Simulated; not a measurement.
# Ga2PN (ordered alloy on zincblende lattice): maximally localised Wannier functions, part 2 of 4

Where do the localised orbitals of Ga2PN (ordered alloy on zincblende lattice) sit, how far are they spread, and how do the settings change that? Plan: PBE, anion s p, 6×6×6; PBE, anion s p, 4×4×4; PBE, anion s p, 8×8×8; PBE, anion p, 6×6×6; PBE, all s p, disentangled, 6×6×6; PBE, cation s and anion p, disentangled, 6×6×6; r2SCAN, anion s p, 6×6×6; r2SCAN, anion p, 6×6×6; r2SCAN, all s p, disentangled, 6×6×6 (level, trial orbitals, Wannier mesh).

Plane waves, PAW. The steps go on from the part before.

### Step 5. PBE, anion p, 6×6×6

Contents of input.yaml:

```yaml
crystal:
  lattice:
    - [1.7612221345, 1.0168420734, 5.8167776007]
    - [-1.7612221345, 1.0168420734, 5.8167776007]
    - [0.0, -2.0336841469, 5.8167776007]
  atoms:
    - { symbol: "N", position: [0.0007122857, 0.0007122857, 0.0007122857] }
    - { symbol: P, position: [0.5012177282, 0.5012177282, 0.5012177282] }
    - { symbol: Ga, position: [0.6353887919, 0.6353887919, 0.6353887919] }
    - { symbol: Ga, position: [0.1126811942, 0.1126811942, 0.1126811942] }
kpoints:
  mp_grid: { grid: [6, 6, 6] }
  band_path:
    path:
      - [[0.0, 0.0, 0.0], [-0.5, -0.5, -0.5], [-0.5, -0.1870394720983, -0.8129605279017]]
      - [[-0.1870394720983, 0.1870394720983, -0.5], [2.687231144993e-16, 9.202563219574e-17, -0.5], [0.0, 0.0, 0.0], [2.588438297281e-16, 0.3435197360491, -0.3435197360491]]
      - [[-0.3435197360491, 5.843822546387e-17, -0.6564802639509], [-0.5, 3.001768664976e-17, -0.5], [0.0, 0.0, 0.0]]
    npoints: 10
hamiltonian:
  xc: pbe
scf:
  occupations: { method: fermi_dirac, width: 0.02 }
  n_extra_bands: 6
output:
  forces: false
  stress: false
  eigenvalues: true
  wannier:
    kmesh: [6, 6, 6]
    projections: [{ species: "N", l: p, shell: 2 }, { species: P, l: p, shell: 3 }]
    minimise: true
    write_hr: true
    conv_tol: 1.0e-08
    max_iter: 3000
```

The run is started by

```console
> dft run input.yaml --threads 4 --pin off --max-ram 3686MiB --backend cpu --events-out ev --progress --plain --runs-dir out
```

The log of the run:

```text
Warning: RAYON_NUM_THREADS=4 ignored (pool sized by the plan → 4); use --threads N
basis.fft_grid_basis auto: the FFT boxes are laid along the combinations [[1, 0, -1], [0, 1, -1], [0, 0, 1]] of the cell's own vectors, 3.522, 3.522 and 6.162 Å long. The dense box has 24×24×45 points. Along the cell's own vectors, as sized, it would have 45×45×45, 3.52 times as many. Of the 6 symmetry operations that the crystal satisfies within crystal.symmetry.tolerance (time reversal apart; of a slab, those that keep its plane) the dense box along the cell's own vectors carries 6, and the one as laid loses 4 of those. basis.fft_grid_basis: typed keeps the cell's own vectors: state it where this run's energies or levels are differenced outside the engine with another run's, or held beside a run that keeps those vectors.
scf.n_extra_bands = 6 over 18 filled bands (N_el = 36.0): the run solves 24 bands
Engine: dft, aarch64-unknown-linux-gnu
Pseudopotentials: kind: paw
Pseudopotential: N, paw, valence charge 5, recommended cutoff 420 eV (normal), N.paw
Pseudopotential: P, paw, valence charge 5, recommended cutoff 420 eV (normal), P.paw
Pseudopotential: Ga, paw, valence charge 13, recommended cutoff 420 eV (normal), Ga.paw
Functional definition: PBE
  parameter kappa = 0.804
  parameter beta = 0.06672455060314922
  exchange = pbe_x(kappa = kappa, mu = beta*pi^2/3)
  correlation = pbe_c(beta = beta)
Crystal: 4 atoms, lattice volume = 62.503 Å³
Basis set: ecut = 420 eV, 1219 PW (Γ), FFT grids on a1−a3, a2−a3, a3
Bands: 24, of which v1, the nominal top of the filled ones, is band 18 counted from 1 (17 counted from 0)
Symmetry: 6 space group operations
Space group: R3m (ITA 160), of the structure as read, at distance tolerance 4.0e-5 Å
k-points: 32 of 216 (time reversal used)
Non-local potential: N, projectors of the file, l = 0: 2, l = 1: 2, l = 2: 1
Non-local potential: P, projectors of the file, l = 0: 2, l = 1: 2, l = 2: 2
Non-local potential: Ga, projectors of the file, l = 0: 2, l = 1: 2, l = 2: 3, l = 3: 1
PAW form: soft (Blöchl's): semilocal exchange-correlation on the pseudo side does not see the compensation charge
PAW one-centre angular grid: N, 110 points (default); XC on 64 Gauss nodes
PAW one-centre angular grid: P, 110 points (default); XC on 64 Gauss nodes
PAW one-centre angular grid: Ga, 590 points (default); XC on 64 Gauss nodes
Initial density: superposition of atomic densities (neutral atoms: chi_scale 0, normalization atom), corrected by the library's trained network
Initial wavefunctions: pseudopotential atomic-orbital guess
Functional: x = pbe(κ = 0.804, μ = 0.2195149727645171), c = pbe(β = 0.06672455060314922)
SCF iter   1: F=—  HF=-8706.384109 eV  |F-HF|=—  |Δ(HF+E_count)|=         —  Δρ=2.69e-3  dr2=5.70e-3  ethr=1.77e-3  ⟨swp⟩=6.3  Hψ=3749  notcnv=0
preconditioner: auto → none  [insulator: Δε(μ)=0.046 eV  Ē_g=15.691 eV  σ=0.020 eV  W_gap=0.50  n_scr=16 (ndim 8)  ℏωp=28.2 eV  f_vac=0.006  D(μ)=0.55/eV (n_scr^D=2)  ε∞_Penn≈4.2]
SCF iter   2: F=—  HF=-8706.383637 eV  |F-HF|=—  |Δ(HF+E_count)|=   4.72e-4  Δρ=1.05e-3  dr2=9.45e-4  ethr=1.58e-5  ⟨swp⟩=3.0  Hψ=1694  notcnv=0  defer=49
SCF iter   3: F=—  HF=-8706.383596 eV  |F-HF|=—  |Δ(HF+E_count)|=   4.05e-5  Δρ=4.03e-4  dr2=2.63e-4  ethr=2.62e-6  ⟨swp⟩=2.7  Hψ=1390  notcnv=0  defer=49
SCF iter   4: F=—  HF=-8706.383547 eV  |F-HF|=—  |Δ(HF+E_count)|=   4.92e-5  Δρ=1.21e-4  dr2=5.56e-6  ethr=7.29e-7  ⟨swp⟩=2.5  Hψ=1048  notcnv=0  defer=49
SCF iter   5: F=—  HF=-8706.383548 eV  |F-HF|=—  |Δ(HF+E_count)|=   7.58e-7  Δρ=3.44e-5  dr2=4.88e-7  ethr=1.55e-8  ⟨swp⟩=3.2  Hψ=1450  notcnv=0  defer=49
SCF iter   6: F=-8706.383548 eV  HF=-8706.383548 eV  |F-HF|=6.68e-9  |Δ(HF+E_count)|=   3.38e-7  Δρ=1.07e-5  dr2=4.18e-8  ethr=2.78e-10  ⟨swp⟩=7.4  Hψ=3195  notcnv=0
SCF 1 converged in 6 iterations: F = -8706.383548 eV  dr2 = 4.18e-8
NSCF: frozen V_eff on 73 k-points
NSCF: frozen V_eff on 34 k-points
the Wannier pass solved 34 of the 216 points of its mesh, and has the states at the others by symmetry: states obtained by the crystal's operations at points that were solved too leave a residual of 2.36e-13 eV (read by the count's bands and the next), within 5.56e-6 eV
NSCF: frozen V_eff on 34 k-points
the Wannier pass solved 34 of the 216 points of its mesh, and has the states at the others by symmetry: states obtained by the crystal's operations at points that were solved too leave a residual of 2.03e-13 eV (read by the count's bands and the next), within 5.56e-6 eV
SCF converged after 6 iterations
Free energy (F): -8706.383548 eV
Harris-Foulkes:  -8706.383548 eV  (|F-HF|=6.68e-9)
Internal energy: -8706.382882 eV  (E = F + TS)
E sigma→0 (E₀):  -8706.383215 eV
Entropy (-TS):   -0.000666 eV (-0.167 meV/atom)
Fermi energy:    9.183346 eV
--- Per-component energies (eV) ---
  E_band       = -76.155503
  E_kinetic    = 431.721926
  E_local      = -4290.483552  (includes V_loc(G=0)·N_el)
  E_nonlocal   = 933.043443
  E_hartree    = 1978.643852
  E_xc         = -259.547701
  E_vxc        = -253.024935  (∫ρ·V_xc dr)
  E_paw        = -4677.588161  (= ΣΔE_a)
  E_vpaw       = -854.692890  (= ΣTr[D̂ρ^β])
  E_aug_tail   = -0.000163  (compensation charges beyond the density's cutoff)
  E_ewald      = -2822.172525
  E_smearing   = -0.000666  (= −TS)
  E_closure    = -0.000000  (closes the sum)
  Σ components = -8706.383548   (vs F -8706.383548, Δ=0.00e0)
--- Band table (eV; the first three rows and the last of 32) ---
  k-point 0: bands = ["-7.1848", "-6.2738", "-6.2738", "-6.2340", "-6.1851", "-6.1851", "-5.7708", "-5.7708", "-5.6145", "-5.6145", "-5.5789", "-3.0554", "1.2931", "6.4127", "6.4127", "7.6600", "8.1078", "9.2150", "9.2150", "13.0454", "14.1065", "14.1065", "14.4670", "15.2494"]
  k-point 1: bands = ["-7.1386", "-6.3215", "-6.2570", "-6.1957", "-6.1799", "-6.0904", "-5.8210", "-5.7519", "-5.6325", "-5.6147", "-5.3918", "-2.7727", "1.6055", "4.8701", "6.1295", "7.0137", "7.3792", "8.5398", "9.6126", "13.0251", "13.8113", "14.6398", "14.9677", "15.4908"]
  k-point 2: bands = ["-7.0886", "-6.3189", "-6.2358", "-6.2127", "-6.1560", "-5.9395", "-5.8778", "-5.7193", "-5.6609", "-5.6093", "-4.8765", "-2.0384", "1.9911", "3.6033", "4.2988", "5.6353", "6.3474", "7.5936", "10.9610", "12.2260", "12.8221", "14.2309", "15.6021", "16.6193"]
  k-point 31: bands = ["-7.1576", "-6.2716", "-6.2716", "-6.1842", "-6.1834", "-6.1834", "-5.7738", "-5.7738", "-5.6160", "-5.6160", "-5.4009", "-3.8019", "3.6606", "4.3153", "6.4588", "6.4588", "9.0360", "9.0360", "9.7943", "12.6740", "13.5399", "14.3813", "14.3813", "15.9620"]
Wannier search: line search 1 of at most 3000: gauge-dependent spread (as the search counts it) 0.6065318 Å², largest recent change 1.4e-1 Å² and fall left 1.9e-4 Å² against conv_tol 1.0e-8 Å², 0 stops escaped
```

It took 6.4 s on 4 threads of Arm Neoverse V1, shared host; peak memory 0.41 GiB.

wannier.win names the bands that the functions span: combinations of 13-19 (counted from 1; 18 are filled by count, though the bands overlap). Combinations are drawn from entangled bands, so such a model needn't follow any one band.

The head of wannier.spreads.toml:

```toml
omega_i_ang2 = 13.662673224601761
omega_d_ang2 = 0.020186970862656053
omega_od_ang2 = 0.5825179704109769
omega_total_ang2 = 14.265378165875394
least_projectability = 0.5414723295925628
b_vectors_match_mmn = true
n_iter = 45
converged = true
rejected_fitted_steps = 0
```

The functions (centres in Å, on-site energies from the highest level of the last filled band):

```tsv
n	x	y	z	spread (Å²)	on-site (eV)	nearest atoms	distance (Å)
1	0.027	0.016	0.215	2.045	-4.493	N1	0.20
2	-0.094	0.128	-0.045	1.898	-4.742	N1	0.17
3	0.063	-0.146	-0.045	1.898	-4.743	N1	0.17
4	-0.033	0.019	9.091	2.812	-4.403	P2	0.35
5	0.144	0.203	8.506	2.807	-3.646	P2	0.35
6	-0.103	-0.228	8.506	2.807	-3.646	P2	0.35
```

The largest hoppings ⟨m, 0|H|n, R⟩, one of each Hermitian pair (signs follow the phases of the functions):

```tsv
m	n	R	distance (Å)	t (eV)
5	5	1 -1 0	3.52	1.011
6	6	0 1 -1	3.52	1.009
4	2	1 0 1	3.15	0.763
5	6	1 0 -1	3.03	0.748
4	3	1 1 0	3.12	0.731
4	1	0 1 1	3.40	0.653
2	2	1 -1 0	3.52	0.621
3	3	1 0 -1	3.52	0.620
```

Interpolated bands at the corners of the path, eV from the highest level of the last filled band:

```tsv
point	e1	e2	e3	e4	e5	e6
Γ	-7.91	-2.80	-2.80	-1.54	0.00	0.00
T	-5.55	-4.90	-2.76	-2.76	-0.18	-0.18
H_2	-7.38	-7.13	-5.20	-4.59	-3.53	-2.84
H_0	-7.38	-7.13	-5.21	-4.59	-3.53	-2.83
L	-7.37	-6.68	-4.49	-4.22	-3.80	-2.00
Γ	-7.91	-2.80	-2.80	-1.54	0.00	0.00
S_0	-7.33	-7.14	-5.35	-4.51	-3.63	-2.86
S_2	-7.33	-7.13	-5.35	-4.52	-3.63	-2.86
F	-7.90	-7.48	-4.01	-3.87	-2.16	-1.58
Γ	-7.91	-2.80	-2.80	-1.54	0.00	0.00
```

Along the path each interpolated band stays within 0.04, 0.13, 0.06, 0.14, 0.17, 0.06 eV of the nearest computed level, from the lowest band up.

### Step 6. PBE, all s p, disentangled, 6×6×6

Edit input.yaml of step 5 so:

```diff
@@ -22,3 +22,3 @@
   occupations: { method: fermi_dirac, width: 0.02 }
-  n_extra_bands: 6
+  n_extra_bands: 16
 output:
@@ -29,3 +29,9 @@
     kmesh: [6, 6, 6]
-    projections: [{ species: "N", l: p, shell: 2 }, { species: P, l: p, shell: 3 }]
+    projections:
+      - { species: "N", l: s, shell: 2 }
+      - { species: "N", l: p, shell: 2 }
+      - { species: P, l: s, shell: 3 }
+      - { species: P, l: p, shell: 3 }
+      - { species: Ga, l: s, shell: 4 }
+      - { species: Ga, l: p, shell: 4 }
     minimise: true
@@ -34 +40,6 @@
     max_iter: 3000
+    disentanglement: { window: [-16.79, 25.21], frozen_window: [1.21, 10.71] }
+  write_density: true
+  write_potential: true
+  elf: true
+  volumetric_format: npy
```

The run is started by

```console
> dft run input.yaml --threads 4 --pin off --max-ram 3686MiB --backend cpu --events-out ev --progress --plain --runs-dir out
```

The log of the run:

```text
Warning: RAYON_NUM_THREADS=4 ignored (pool sized by the plan → 4); use --threads N
basis.fft_grid_basis auto: the FFT boxes are laid along the combinations [[1, -1, 0], [0, 1, 0], [0, -1, 1]] of the cell's own vectors, 3.522, 6.162 and 3.522 Å long. The dense box has 24×45×24 points. Along the cell's own vectors, as sized, it would have 45×45×45, 3.52 times as many. Of the 6 symmetry operations that the crystal satisfies within crystal.symmetry.tolerance (time reversal apart; of a slab, those that keep its plane) the dense box along the cell's own vectors carries 6, and the one as laid loses 4 of those. basis.fft_grid_basis: typed keeps the cell's own vectors: state it where this run's energies or levels are differenced outside the engine with another run's, or held beside a run that keeps those vectors. Those combinations have planes normal to reciprocal vector 3, as the cell's own vectors have. Each planar average written beside output.write_density, output.write_potential has a row for each plane of the box: 24. The volumetric files lie along those combinations, not along the cell's own vectors: a cube or XSF file states them, and fields.json those of NumPy files.
scf.n_extra_bands = 16 over 18 filled bands (N_el = 36.0): the run solves 34 bands
[... 10 set-up lines as earlier in the session ...]
Crystal: 4 atoms, lattice volume = 62.503 Å³
Basis set: ecut = 420 eV, 1219 PW (Γ), FFT grids on a1−a2, a2, −a2+a3
Bands: 34, of which v1, the nominal top of the filled ones, is band 18 counted from 1 (17 counted from 0)
[... 2 set-up lines as earlier in the session ...]
k-points: 32 of 216 (time reversal used)
[... 10 set-up lines as earlier in the session ...]
SCF iter   1: F=—  HF=-8706.384157 eV  |F-HF|=—  |Δ(HF+E_count)|=         —  Δρ=2.75e-3  dr2=5.78e-3  ethr=1.77e-3  ⟨swp⟩=6.5  Hψ=5677  notcnv=0  defer=110
preconditioner: auto → none  [insulator: Δε(μ)=0.046 eV  Ē_g=20.824 eV  σ=0.020 eV  W_gap=0.50  n_scr=16 (ndim 8)  ℏωp=28.2 eV  f_vac=0.006  D(μ)=0.55/eV (n_scr^D=2)  ε∞_Penn≈2.8]
SCF iter   2: F=—  HF=-8706.383719 eV  |F-HF|=—  |Δ(HF+E_count)|=   4.38e-4  Δρ=1.16e-3  dr2=1.27e-3  ethr=1.60e-5  ⟨swp⟩=2.7  Hψ=1952  notcnv=0  defer=285
SCF iter   3: F=—  HF=-8706.383594 eV  |F-HF|=—  |Δ(HF+E_count)|=   1.25e-4  Δρ=3.91e-4  dr2=2.08e-4  ethr=3.54e-6  ⟨swp⟩=3.0  Hψ=1557  notcnv=0  defer=285
SCF iter   4: F=—  HF=-8706.383548 eV  |F-HF|=—  |Δ(HF+E_count)|=   4.52e-5  Δρ=9.94e-5  dr2=1.20e-5  ethr=5.77e-7  ⟨swp⟩=2.0  Hψ=1200  notcnv=0  defer=285
SCF iter   5: F=—  HF=-8706.383548 eV  |F-HF|=—  |Δ(HF+E_count)|=   5.91e-7  Δρ=3.40e-5  dr2=6.15e-7  ethr=3.33e-8  ⟨swp⟩=2.2  Hψ=944  notcnv=0  defer=285
SCF iter   6: F=-8706.383548 eV  HF=-8706.383548 eV  |F-HF|=7.51e-8  |Δ(HF+E_count)|=   1.39e-7  Δρ=1.30e-5  dr2=7.75e-8  ethr=2.78e-10  ⟨swp⟩=9.4  Hψ=5638  notcnv=0
SCF 1 converged in 6 iterations: F = -8706.383548 eV  dr2 = 7.75e-8
NSCF: frozen V_eff on 73 k-points
NSCF: frozen V_eff on 34 k-points
the Wannier pass solved 34 of the 216 points of its mesh, and has the states at the others by symmetry: states obtained by the crystal's operations at points that were solved too leave a residual of 2.85e-13 eV (read by the count's bands and the next), within 5.56e-6 eV
NSCF: frozen V_eff on 34 k-points
the Wannier pass solved 34 of the 216 points of its mesh, and has the states at the others by symmetry: states obtained by the crystal's operations at points that were solved too leave a residual of 4.25e-13 eV (read by the count's bands and the next), within 5.56e-6 eV
SCF converged after 6 iterations
Free energy (F): -8706.383548 eV
Harris-Foulkes:  -8706.383548 eV  (|F-HF|=7.51e-8)
Internal energy: -8706.382882 eV  (E = F + TS)
E sigma→0 (E₀):  -8706.383215 eV
Entropy (-TS):   -0.000666 eV (-0.167 meV/atom)
Fermi energy:    9.183282 eV
--- Per-component energies (eV) ---
  E_band       = -76.155714
  E_kinetic    = 431.721792
  E_local      = -4290.482975  (includes V_loc(G=0)·N_el)
  E_nonlocal   = 933.043641
  E_hartree    = 1978.643091
  E_xc         = -259.547584
  E_vxc        = -253.024783  (∫ρ·V_xc dr)
  E_paw        = -4677.588157  (= ΣΔE_a)
  E_vpaw       = -854.692424  (= ΣTr[D̂ρ^β])
  E_aug_tail   = -0.000163  (compensation charges beyond the density's cutoff)
  E_ewald      = -2822.172525
  E_smearing   = -0.000666  (= −TS)
  E_closure    = 0.000000  (closes the sum)
  Σ components = -8706.383548   (vs F -8706.383548, Δ=0.00e0)
--- Band table (eV; the first three rows and the last of 32) ---
  k-point 0: bands = ["-7.1847", "-6.2737", "-6.2737", "-6.2339", "-6.1851", "-6.1851", "-5.7709", "-5.7709", "-5.6146", "-5.6146", "-5.5789", "-3.0554", "1.2931", "6.4128", "6.4128", "7.6600", "8.1078", "9.2149", "9.2149", "13.0453", "14.1065", "14.1065", "14.4670", "15.2494", "15.2494", "16.7515", "19.7686", "20.2962", "20.6809", "20.6809", "22.6150", "22.6150", "23.6392", "24.2312"]
  k-point 1: bands = ["-7.1385", "-6.3214", "-6.2570", "-6.1956", "-6.1798", "-6.0903", "-5.8211", "-5.7520", "-5.6326", "-5.6148", "-5.3918", "-2.7728", "1.6055", "4.8701", "6.1296", "7.0137", "7.3792", "8.5397", "9.6127", "13.0251", "13.8113", "14.6398", "14.9677", "15.4908", "16.0126", "17.2423", "18.6109", "20.3223", "20.7438", "21.5271", "22.7656", "22.7980", "23.0179", "24.1484"]
  k-point 2: bands = ["-7.0885", "-6.3188", "-6.2358", "-6.2127", "-6.1560", "-5.9396", "-5.8779", "-5.7194", "-5.6611", "-5.6094", "-4.8765", "-2.0385", "1.9911", "3.6034", "4.2987", "5.6354", "6.3474", "7.5936", "10.9611", "12.2260", "12.8221", "14.2309", "15.6021", "16.6193", "17.2210", "18.0348", "18.5833", "20.1072", "20.6913", "22.3206", "22.6131", "25.0774", "26.3775", "26.8309"]
  k-point 31: bands = ["-7.1575", "-6.2715", "-6.2715", "-6.1842", "-6.1834", "-6.1834", "-5.7740", "-5.7740", "-5.6161", "-5.6161", "-5.4009", "-3.8020", "3.6606", "4.3154", "6.4589", "6.4589", "9.0359", "9.0359", "9.7944", "12.6740", "13.5399", "14.3813", "14.3813", "15.9621", "15.9621", "17.4823", "18.9132", "18.9132", "19.8908", "21.0098", "21.0098", "21.2639", "23.1767", "26.2252"]
Wannier search: line search 1 of at most 3000: gauge-dependent spread (as the search counts it) 8.7543774 Å², largest recent change 4.3e0 Å² and fall left 2.0e-2 Å² against conv_tol 1.0e-8 Å², 0 stops escaped
```

It took 14 s on 4 threads of Arm Neoverse V1, shared host; peak memory 0.56 GiB.

The windows are typed on the program's own energy scale, on which the last band filled by count tops at 9.21 eV (the bands overlap, so it is not filled everywhere).

The head of wannier.spreads.toml:

```toml
omega_i_ang2 = 19.369734638015643
omega_d_ang2 = 0.07728879751966601
omega_od_ang2 = 2.818620246992705
omega_total_ang2 = 22.265643682528015
least_projectability = 0.7049248059342565
b_vectors_match_mmn = true
n_iter = 60
converged = true
rejected_fitted_steps = 1
dis_converged = true
dis_n_iter = 423
dis_n_moved = 0
dis_level_miss = 0.0034801798963356835
```

The functions (centres in Å, on-site energies from the highest level of the last filled band):

```tsv
n	x	y	z	spread (Å²)	on-site (eV)	nearest atoms	distance (Å)
1	-0.264	-0.152	0.166	0.774	-4.390	N1	0.34
2	0.000	0.000	-0.354	0.681	-4.688	N1	0.37
3	0.264	-0.152	0.167	0.774	-4.390	N1	0.34
4	0.000	0.305	0.167	0.774	-4.390	N1	0.34
5	0.545	-0.315	8.991	1.331	-0.944	P2	0.67
6	0.000	0.000	8.114	1.381	-0.714	P2	0.63
7	-0.545	-0.315	8.991	1.331	-0.944	P2	0.67
8	0.000	0.629	8.991	1.331	-0.944	P2	0.67
9	-0.672	0.388	10.848	1.562	2.573	Ga3	0.81
10	0.653	0.377	1.773	1.833	1.618	Ga4	0.78
11	0.000	0.000	11.776	1.751	2.301	Ga3	0.69
12	0.672	0.388	10.848	1.562	2.573	Ga3	0.81
13	0.000	-0.776	10.848	1.562	2.573	Ga3	0.81
14	0.000	0.000	2.858	1.953	1.639	Ga4	0.89
15	-0.653	0.377	1.773	1.833	1.618	Ga4	0.78
16	0.000	-0.754	1.773	1.833	1.618	Ga4	0.78
```

The largest hoppings ⟨m, 0|H|n, R⟩, one of each Hermitian pair (signs follow the phases of the functions):

```tsv
m	n	R	distance (Å)	t (eV)
3	4	0 0 0	0.53	-2.961
1	3	0 0 0	0.53	-2.961
1	4	0 0 0	0.53	-2.961
2	3	0 0 0	0.60	2.918
2	4	0 0 0	0.60	2.918
1	2	0 0 0	0.60	2.918
6	8	0 0 0	1.08	2.343
6	7	0 0 0	1.08	-2.343
```

Interpolated bands at the corners of the path, eV from the highest level of the last filled band (the lowest 8 left out):

```tsv
point	e9	e10	e11	e12	e13	e14	e15	e16
Γ	0.00	4.05	5.19	5.19	5.35	6.90	6.90	7.60
T	0.58	3.67	4.39	5.60	5.60	6.99	6.99	9.01
H_2	2.37	3.29	3.83	6.59	6.68	8.12	8.97	10.01
H_0	2.37	3.29	3.83	6.59	6.68	8.12	8.97	10.01
L	2.09	3.37	3.73	4.79	7.25	8.08	9.07	9.74
Γ	0.00	4.05	5.19	5.19	5.35	6.90	6.90	7.60
S_0	2.41	3.69	3.77	6.04	6.97	8.21	9.14	9.90
S_2	2.41	3.69	3.77	6.04	6.97	8.21	9.14	9.90
F	0.51	2.18	2.92	5.87	6.15	6.53	10.18	11.35
Γ	0.00	4.05	5.19	5.19	5.35	6.90	6.90	7.60
```

Along the path each interpolated band stays within 0.31, 0.09, 0.01, 0.00, 0.01, 0.01, 0.01, 0.02, 0.24, 0.49, 0.71, 0.56 and so on, 1.04 at most for the rest, eV of the nearest computed level, from the lowest band up; bands outside the frozen window needn't match, and between the mesh's points a coarse mesh lets the others stray too.

Misses of an eV or more mean that the model does not follow those bands.

[end of part 2 of 4]
